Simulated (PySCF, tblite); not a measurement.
# C₆H₁₀BNO: geometry, infrared bands and NMR shifts

Wanted: the infrared bands and NMR shifts of C₆H₁₀BNO (`C#C/C=C/COBNC`), by calculation.

Computed with tblite 0.8.0 and PySCF 2.14.0, with density-fitted response routines of our own, on a single molecule in the gas phase. Atoms are numbered from 0 throughout.

## (1) The starting structure

19 atoms, charge 0, multiplicity 1; geometry from: force field or distance geometry start.

Bonds of the start (Å): C0–C1 1.21, C1–C2 1.46, C2–C3 1.35, C3–C4 1.50, C4–O5 1.40, O5–B6 1.47, B6–N7 1.53, N7–C8 1.44, C0–H9 1.08, C2–H10 1.08, C3–H11 1.09, C4–H12 1.12, C4–H13 1.10, B6–H14 1.19, N7–H15 1.05, C8–H16 1.12, C8–H17 1.11, C8–H18 1.11.

## (2) Geometry optimisation with GFN2-xTB

The job: settings as JSON, then the geometry in Å.

```
{"job": {"kind": "relax", "xc": "GFN2-xTB", "basis": "xTB"}, "charge": 0, "multiplicity": 1}
C     -4.599100    -0.594500    -0.973200
C     -3.516400    -0.505900    -0.450400
C     -2.201600    -0.430000     0.171100
C     -1.498800     0.682900    -0.107300
C     -0.131200     0.874100     0.484800
O      0.823800     1.006700    -0.532100
B      2.112000     1.199400     0.140800
N      2.644800     0.016500     0.944300
C      2.813200    -1.190000     0.178100
H     -5.571400    -0.646800    -1.429800
H     -1.824700    -1.217500     0.810800
H     -1.928300     1.447100    -0.752500
H     -0.193900     1.807600     1.098300
H      0.105800     0.022300     1.147200
H      2.304100     2.280900     0.609100
H      2.033300    -0.130500     1.791100
H      2.469700    -1.085600    -0.879700
H      2.257000    -2.065500     0.584300
H      3.892000    -1.462000     0.218200
```

Run with:

```console
> OMP_NUM_THREADS=1 python probes_run.py task.json out
```

One launch serves the whole session: the jobs run in the order shown.

Standard output:

```text
step      E/eV     max force
  0    -708.80893    2.594
  1    -709.08776    1.843
  2    -709.14746    5.155
  3    -709.28730    1.564
  4    -709.33389    0.909
  5    -709.36694    0.755
  6    -709.41223    0.818
  7    -709.45089    0.880
  8    -709.52045    0.983
  9    -709.58853    1.141
 10    -709.71181    1.254
 11    -709.80756    1.047
 12    -709.84195    2.431
 13    -709.95898    0.721
 14    -710.01469    0.566
 15    -710.11989    1.218
 16    -710.15443    0.572
 17    -710.19355    0.434
 18    -710.23040    0.440
 19    -710.25246    0.493
 20    -710.29382    0.519
 21    -710.32500    0.568
 22    -710.36357    0.613
 23    -710.40047    0.502
 24    -710.45088    0.399
 25    -710.47446    0.349
 26    -710.49414    0.277
 27    -710.50479    0.299
 28    -710.51518    0.405
 29    -710.52550    0.230
 30    -710.53460    0.175
 31    -710.53918    0.134
 32    -710.54222    0.141
 33    -710.54591    0.152
 34    -710.54932    0.135
 35    -710.55244    0.141
 36    -710.55601    0.142
 37    -710.56148    0.175
 38    -710.56922    0.217
 39    -710.57875    0.203
 40    -710.58805    0.233
 41    -710.59632    0.204
 42    -710.60329    0.228
 43    -710.61397    0.257
 44    -710.62762    0.278
 45    -710.64411    0.436
 46    -710.66060    0.461
 47    -710.70094    0.774
 48    -710.65781    1.004
 49    -710.75251    0.460
 50    -710.77428    0.533
 51    -710.81447    0.558
 52    -710.84992    0.882
 53    -710.87894    0.406
 54    -710.90648    0.308
 55    -710.92876    0.299
 56    -710.94010    0.468
 57    -710.95284    0.230
 58    -710.96709    0.233
 59    -710.97468    0.207
 60    -710.98038    0.194
 61    -710.98640    0.176
 62    -710.99264    0.203
 63    -710.99728    0.161
 64    -711.00046    0.141
 65    -711.00358    0.119
 66    -711.00682    0.132
 67    -711.00980    0.115
 68    -711.01183    0.107
 69    -711.01326    0.098
 70    -711.01451    0.105
 71    -711.01615    0.114
 72    -711.01806    0.099
 73    -711.01990    0.093
 74    -711.02137    0.079
 75    -711.02249    0.095
 76    -711.02350    0.091
 77    -711.02457    0.067
 78    -711.02564    0.077
 79    -711.02674    0.090
 80    -711.02812    0.086
 81    -711.03011    0.093
 82    -711.03277    0.134
 83    -711.03503    0.134
 84    -711.03689    0.108
 85    -711.03859    0.120
 86    -711.04101    0.123
 87    -711.04549    0.139
 88    -711.04840    0.154
 89    -711.05115    0.136
 90    -711.05299    0.125
 91    -711.05411    0.164
 92    -711.05704    0.124
 93    -711.05921    0.079
 94    -711.06117    0.073
 95    -711.06197    0.089
 96    -711.06285    0.081
 97    -711.06376    0.077
 98    -711.06434    0.064
 99    -711.06499    0.063
100    -711.06551    0.036
101    -711.06583    0.038
102    -711.06611    0.051
103    -711.06651    0.056
104    -711.06711    0.056
105    -711.06767    0.047
106    -711.06812    0.039
107    -711.06845    0.047
108    -711.06875    0.068
109    -711.06911    0.059
110    -711.06945    0.053
111    -711.06983    0.041
112    -711.07005    0.034
113    -711.07050    0.034
114    -711.07079    0.037
115    -711.07103    0.048
116    -711.07115    0.034
117    -711.07124    0.026
118    -711.07132    0.020
119    -711.07142    0.025
120    -711.07152    0.025
121    -711.07162    0.024
122    -711.07170    0.030
123    -711.07179    0.023
124    -711.07190    0.023
125    -711.07203    0.022
126    -711.07214    0.022
127    -711.07223    0.022
128    -711.07231    0.026
129    -711.07241    0.026
130    -711.07254    0.032
131    -711.07267    0.033
132    -711.07283    0.031
133    -711.07301    0.040
134    -711.07321    0.035
135    -711.07343    0.032
136    -711.07361    0.027
137    -711.07376    0.023
138    -711.07388    0.023
139    -711.07400    0.025
140    -711.07414    0.028
141    -711.07430    0.031
142    -711.07447    0.042
143    -711.07464    0.041
144    -711.07480    0.030
145    -711.07494    0.029
146    -711.07507    0.026
147    -711.07523    0.029
148    -711.07548    0.036
149    -711.07586    0.045
150    -711.07638    0.064
151    -711.07698    0.076
152    -711.07769    0.062
153    -711.07826    0.068
154    -711.07901    0.050
155    -711.07970    0.043
156    -711.08012    0.042
157    -711.08038    0.031
158    -711.08050    0.060
159    -711.08069    0.043
160    -711.08090    0.039
161    -711.08110    0.022
162    -711.08123    0.025
163    -711.08127    0.018
164    -711.08132    0.013
165    -711.08134    0.011
166    -711.08137    0.009
```

Along the way: (not every step is listed)

| step | energy from step 0 (eV) | largest force (eV/Å) |
| --- | --- | --- |
| 0 | 0.0000 | 2.5935 |
| 1 | -0.2788 | 1.8429 |
| 2 | -0.3385 | 5.1553 |
| 3 | -0.4784 | 1.5636 |
| 4 | -0.5250 | 0.9088 |
| 5 | -0.5580 | 0.7549 |
| 6 | -0.6033 | 0.8180 |
| 7 | -0.6420 | 0.8797 |
| 8 | -0.7115 | 0.9830 |
| 23 | -1.5915 | 0.5024 |
| 38 | -1.7603 | 0.2170 |
| 53 | -2.0700 | 0.4058 |
| 68 | -2.2029 | 0.1068 |
| 83 | -2.2261 | 0.1340 |
| 98 | -2.2554 | 0.0639 |
| 113 | -2.2616 | 0.0341 |
| 128 | -2.2634 | 0.0263 |
| 143 | -2.2657 | 0.0408 |
| 158 | -2.2716 | 0.0601 |
| 161 | -2.2722 | 0.0220 |
| 162 | -2.2723 | 0.0251 |
| 163 | -2.2723 | 0.0177 |
| 164 | -2.2724 | 0.0128 |
| 165 | -2.2724 | 0.0108 |
| 166 | -2.2724 | 0.0092 |

Distances of close pairs at the start and the end, largest changes first:

| bond | before (Å) | after (Å) | change (Å) |
| --- | --- | --- | --- |
| B6–N7 | 1.526 | 1.395 | -0.132 |
| O5–B6 | 1.466 | 1.361 | -0.105 |
| N7–H15 | 1.055 | 1.007 | -0.047 |
| C1–C2 | 1.456 | 1.409 | -0.047 |
| C8–H16 | 1.117 | 1.086 | -0.031 |
| C0–H9 | 1.075 | 1.049 | -0.027 |
| C8–H17 | 1.114 | 1.094 | -0.020 |
| C8–H18 | 1.113 | 1.094 | -0.019 |

The next job starts from the end point, and lists it.

## (3) Vibrational analysis with GFN2-xTB

The job: settings as JSON, then the geometry in Å.

```
{"job": {"kind": "ir", "xc": "GFN2-xTB", "basis": "xTB"}, "charge": 0, "multiplicity": 1}
C     -4.439572    -0.354990    -1.675942
C     -3.660489    -0.177269    -0.779106
C     -2.761671     0.018218     0.288581
C     -1.498572     0.402703     0.121246
C     -0.533528     0.634019     1.244354
O      0.725905     0.087709     0.954734
B      1.734729     0.827636     0.419137
N      2.916554     0.173875     0.071966
C      3.176481    -1.242138     0.201183
H     -5.116000    -0.509534    -2.462408
H     -3.165783    -0.155444     1.278893
H     -1.097537     0.567800    -0.869756
H     -0.449227     1.719473     1.418538
H     -0.897696     0.162589     2.165682
H      1.646574     1.994113     0.255109
H      3.699945     0.693010    -0.290650
H      2.270147    -1.721566     0.560228
H      3.984900    -1.432294     0.913789
H      3.455037    -1.678660    -0.762385
```

Standard output:

```text
mode    cm-1     km/mol
  1      23.7      0.03
  2      37.7      0.43
  3      66.8      0.29
  4     127.8      1.87
  5     133.6      0.20
  6     141.6      0.17
  7     176.9      2.30
  8     285.4      2.85
  9     288.5      9.15
 10     315.3      3.25
 11     378.1      2.95
 12     417.9      1.80
 13     504.0      4.68
 14     568.4     52.11
 15     587.6      3.85
 16     630.8     19.10
 17     663.0     18.14
 18     748.6      1.46
 19     790.1    123.99
 20     917.2     17.42
 21     953.5      1.39
 22     984.3      2.05
 23     995.2     37.06
 24    1052.4      1.19
 25    1066.2     73.94
 26    1095.2      8.84
 27    1115.6      0.52
 28    1129.0     41.08
 29    1179.6     89.62
 30    1211.7     68.96
 31    1243.4     13.64
 32    1267.9      0.46
 33    1307.0    357.31
 34    1332.6     30.06
 35    1403.5     14.80
 36    1448.4     83.96
 37    1453.2    192.39
 38    1481.0      6.15
 39    1499.8     61.82
 40    1677.6      5.24
 41    2254.2      1.14
 42    2522.6    212.26
 43    2828.8     58.12
 44    2909.7     42.78
 45    2928.8     61.69
 46    2953.4     74.92
 47    3036.1     26.36
 48    3054.3     11.22
 49    3074.5     36.20
 50    3397.6      5.47
 51    3472.1      4.35
```

The strongest bands and the atoms that carry them (share of the mass-weighted mode):

| cm⁻¹ | km/mol | atoms |
| --- | --- | --- |
| 790 | 124.0 | H14 65 %, B6 27 % |
| 1066 | 73.9 | H16 23 %, H15 16 %, H14 12 %, C8 11 % |
| 1180 | 89.6 | N7 16 %, C8 11 %, H13 11 %, H11 10 % |
| 1307 | 357.3 | H15 38 %, B6 29 % |
| 1448 | 84.0 | H13 31 %, H12 30 %, N7 12 % |
| 1453 | 192.4 | N7 21 %, B6 16 %, H12 16 %, H13 15 % |
| 2523 | 212.3 | H14 92 % |
| 2953 | 74.9 | H18 59 %, H17 37 % |

## (4) NMR shieldings: PBE0/pcSseg-1

Same as in step 3 but for these lines:

```diff
@@ -1,2 +1,2 @@
-{"job": {"kind": "ir", "xc": "GFN2-xTB", "basis": "xTB"}, "charge": 0, "multiplicity": 1}
+{"job": {"kind": "nmr", "xc": "PBE0", "basis": "pcSseg-1"}, "charge": 0, "multiplicity": 1}
 C     -4.439572    -0.354990    -1.675942
```

Level: GIAO PBE0/pcSseg-1 NMR shielding, non-relativistic, gas phase.

Standard output:

```text
coarse grid: 15952 points
cycle   1  E = -388.7978072195  dE =  1.245e+00  |g| = 6.757e-01  |ddm| = 3.979e+00
cycle   2  E = -388.7286094436  dE =  6.920e-02  |g| = 9.312e-01  |ddm| = 1.575e+00
cycle   3  E = -388.8902818987  dE = -1.617e-01  |g| = 1.293e-01  |ddm| = 1.012e+00
cycle   4  E = -388.8933140684  dE = -3.032e-03  |g| = 3.772e-02  |ddm| = 1.222e-01
cycle   5  E = -388.8935552066  dE = -2.411e-04  |g| = 1.883e-02  |ddm| = 3.679e-02
cycle   6  E = -388.8936283928  dE = -7.319e-05  |g| = 4.583e-03  |ddm| = 1.488e-02
cycle   7  E = -388.8936320767  dE = -3.684e-06  |g| = 2.464e-03  |ddm| = 4.460e-03
final grid: 154376 points
cycle   8  E = -388.9551296959  dE = -3.543e-05  |g| = 1.218e-02  |ddm| = 4.770e-02
cycle   9  E = -388.9550858507  dE =  4.385e-05  |g| = 1.915e-02  |ddm| = 2.029e-02
cycle  10  E = -388.9551592342  dE = -7.338e-05  |g| = 2.750e-03  |ddm| = 1.296e-02
cycle  11  E = -388.9551610732  dE = -1.839e-06  |g| = 7.642e-04  |ddm| = 2.301e-03
cycle  12  E = -388.9551612097  dE = -1.364e-07  |g| = 1.532e-04  |ddm| = 6.628e-04
cycle  13  E = -388.9551612143  dE = -4.574e-09  |g| = 4.554e-05  |ddm| = 1.371e-04
cycle  14  E = -388.9551612147  dE = -4.669e-10  |g| = 1.063e-05  |ddm| = 4.144e-05
converged SCF energy = -388.9551612147

GIAO shielding tensors (ppm)
atom      isotropic    diamagn.    paramagn.     s11        s22        s33       span
  0 C       98.978     258.151    -159.173     39.449     48.850    208.635    169.186
  1 C      100.524     250.812    -150.288      0.813      1.727    299.032    298.218
  2 C       72.508     259.817    -187.309    -30.179     89.736    157.966    188.145
  3 C       28.309     259.074    -230.766    -92.997     41.144    136.779    229.776
  4 C      112.485     242.471    -129.987     88.879     97.534    151.040     62.161
  5 O      212.224     397.935    -185.711     69.762    225.266    341.644    271.883
  6 B       74.911     199.231    -124.320     49.774     80.730     94.228     44.454
  7 N      174.016     321.971    -147.954     96.474    209.345    216.230    119.757
  8 C      157.500     245.305     -87.804    131.905    155.549    185.046     53.141
  9 H       29.108      33.679      -4.571     25.104     25.350     36.869     11.764
 10 H       25.997      28.159      -2.162     23.099     25.645     29.246      6.147
 11 H       25.222      34.040      -8.818     20.923     24.536     30.208      9.285
 12 H       26.796      29.569      -2.772     22.864     27.585     29.940      7.075
 13 H       27.082      29.778      -2.697     22.933     27.122     31.189      8.256
 14 H       27.559      32.536      -4.977     25.580     28.313     28.785      3.205
 15 H       28.844      31.180      -2.336     21.923     28.697     35.911     13.989
 16 H       27.997      31.389      -3.392     23.034     29.672     31.284      8.250
 17 H       29.106      26.765       2.341     24.205     26.962     36.149     11.944
 18 H       29.131      29.125       0.006     24.440     27.034     35.918     11.478
```

It took 63 s on 1 thread of Arm Neoverse N1, shared host; peak memory 0.9 GiB.

The references, computed at this level on geometries of the same kind, shield at (ppm): 1H TMS 31.72, 13C TMS 186.9, 15N NH3 267.7, 17O H2O 336.1, 11B BF3·OEt2 100.1. Their shielding less the atom's gives the shift. The references are single molecules in the gas phase, so shifts against H2O, NH3, PH3, H3PO4 or CFCl3 are not on the usual liquid scales and can be off by tens of ppm. Atoms listed in one row are averaged.

| atoms | environment | σ (ppm) | δ (ppm) | δ scaled to CDCl3 |
| --- | --- | --- | --- | --- |
| C3 | alkene CH | 28.3 | 158.6 | 152.9 |
| C2 | alkene CH | 72.5 | 114.4 | 109.8 |
| C0 | terminal alkyne carbon | 99.0 | 87.9 | 83.9 |
| C1 | alkyne carbon | 100.5 | 86.4 | 82.4 |
| C4 | allylic sp3 CH2 bonded to O | 112.5 | 74.4 | 70.7 |
| C8 | methyl carbon bonded to N | 157.5 | 29.4 | 26.8 |
| H11 | hydrogen on an alkene CH | 25.22 | 6.49 | 6.23 |
| H10 | hydrogen on an alkene CH | 26.00 | 5.72 | 5.50 |
| H12, H13 | hydrogen on an allylic sp3 CH2 bonded to O | 26.94 | 4.78 | 4.61 |
| H14 | hydrogen on a boron bonded to N, O | 27.56 | 4.16 | – |
| H16, H17, H18 | hydrogen on a methyl carbon bonded to N | 28.74 | 2.97 | 2.91 |
| H15 | hydrogen on a nitrogen bonded to C, B | 28.84 | 2.87 | – |
| H9 | hydrogen on a terminal alkyne carbon | 29.11 | 2.61 | 2.57 |
| O5 | oxygen bonded to C, B | 212.2 | 123.9 | – |
| B6 | boron bonded to N, O, H | 74.9 | 25.2 | – |
| N7 | nitrogen bonded to C, B, H | 174.0 | 93.7 | – |

The scaled column applies a straight-line fit of computed shieldings to shifts measured in CDCl3 (root-mean-square error 0.16 ppm for H, 1.9 ppm for C).

Charges from the same density, by scheme (e):

| atoms | Mulliken | IAO | Hirshfeld | ESP fit |
| --- | --- | --- | --- | --- |
| C0 | -0.34 | -0.24 | -0.11 | -0.44 |
| C1 | 0.29 | -0.02 | -0.05 | 0.04 |
| C2 | -0.19 | -0.17 | -0.04 | -0.16 |
| C3 | -0.16 | -0.12 | -0.03 | -0.13 |
| C4 | 0.14 | -0.04 | 0.01 | -0.13 |
| O5 | -0.51 | -0.41 | -0.17 | -0.16 |
| B6 | 0.40 | 0.22 | 0.15 | 0.20 |
| N7 | -0.53 | -0.40 | -0.18 | -0.46 |
| C8 | -0.10 | -0.30 | -0.06 | -0.04 |

Mayer bond orders: C0–C1 2.39, C1–C2 1.14, C2–C3 1.81, C3–C4 1.02, C4–O5 0.89, O5–B6 1.10, B6–N7 1.30, N7–C8 0.95.

## (5) Summary of results

| quantity | value |
| --- | --- |
| strongest single infrared mode (GFN2-xTB) | 1307 cm⁻¹, 357 km/mol |
| zero-point energy (GFN2-xTB) | 93.1 kcal/mol |
| 13C shifts against TMS (PBE0/pcSseg-1) | 158.6, 114.4, 87.9, 86.4, 74.4, 29.4 ppm |
| 1H shifts against TMS (PBE0/pcSseg-1, means over atoms taken as alike) | 6.49, 5.72, 4.78, 4.16, 2.97, 2.87, 2.61 ppm |
| 17O shifts against H2O (PBE0/pcSseg-1) | 123.9 ppm |
| 11B shifts against BF3·OEt2 (PBE0/pcSseg-1) | 25.2 ppm |
| 15N shifts against NH3 (PBE0/pcSseg-1) | 93.7 ppm |

**Reading.** Relaxing lowered the energy by 2.272 eV in 166 steps; the close pair that moved most is B6–N7, from 1.526 to 1.395 Å. No mode is imaginary among the 51: a minimum at this level. GFN2-xTB is a fitted tight-binding method: band positions and strengths are rough. Its intensities can rank the bands wrongly. At PBE0/pcSseg-1: The widest tensor belongs to C1: span 298 ppm, with a paramagnetic part of -150 ppm.
